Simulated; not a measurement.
# BH₂SeOF: two torsions

Program: an electronic-structure code. Level of theory: RKS r2SCAN-D4/def2-SVP. These are calculated values, not measurements.

## (1) The starting structure

SMILES `OB(F)[SeH]`, 6 atoms, charge 0, spin multiplicity 1.

Atoms are counted from 1 here; the program's logs count them from 0.

Bond lengths: O1–B2 1.358 Å, O1–H5 0.976 Å, B2–F3 1.346 Å, B2–Se4 1.962 Å, Se4–H6 1.483 Å. Angles: B2–O1–H5 112.5°, O1–B2–F3 121.3°, O1–B2–Se4 120.9°, F3–B2–Se4 117.8°, B2–Se4–H6 92.6°.

Coordinates:

```
O     0.8475    0.4487   -0.6276
B     0.1594   -0.3435    0.2353
F     0.7637   -1.3510    0.8928
Se   -1.7513   -0.0486    0.5683
H     1.7875    0.1949   -0.6995
H    -1.8068    1.0995   -0.3693
```

This geometry comes from a loose relaxation at PBE in a small basis, which is not shown.

## (3) The grid

The axes are (1) dihedral O1–B2–Se4–H6: 10 values from −180 to 144 °, periodic; (2) dihedral H5–O1–B2–Se4: 10 values from −180 to 144 °, periodic.

Energies count from the relaxed molecule at the same level. Points are written as (first, second).

(The set-up runs are not shown.)

## (4) Grid point (−36°, 36°)

The input, input.yaml:

```yaml
crystal:
  periodic: [false, false, false]
  atoms:
    - { symbol: O, position_ang: [1.297551, -0.242877, -0.505375] }
    - { symbol: B, position_ang: [0.118079, -0.418605, 0.12743] }
    - { symbol: F, position_ang: [0.349932, -1.47436, 0.954023] }
    - { symbol: Se, position_ang: [-1.788109, -0.073221, 0.362614] }
    - { symbol: H, position_ang: [1.348513, 0.680572, -0.791302] }
    - { symbol: H, position_ang: [-1.706149, 1.341282, -0.02528] }
basis:
  gaussian: { orbitals: def2-SVP }
hamiltonian:
  xc: r2scan
  dispersion: d4
output:
  forces: true
relax:
  f_tol: 0.02
  max_steps: 50
  escape_saddle: false
  constraints: [{ sites: [0, 1, 3, 5] }, { sites: [4, 0, 1, 3] }]
scf:
  lower_state_search: "off"
```

Launch:

```console
$ dft run input.yaml --threads 1 --pin off --max-ram 2560MiB --backend cpu --events-out ev --progress --plain --runs-dir out
```

**Question.** How long does this run take on 1 thread of Arm Neoverse V2, shared host, and how much memory does it need?

About 11 s, with a peak of 0.14 GiB.
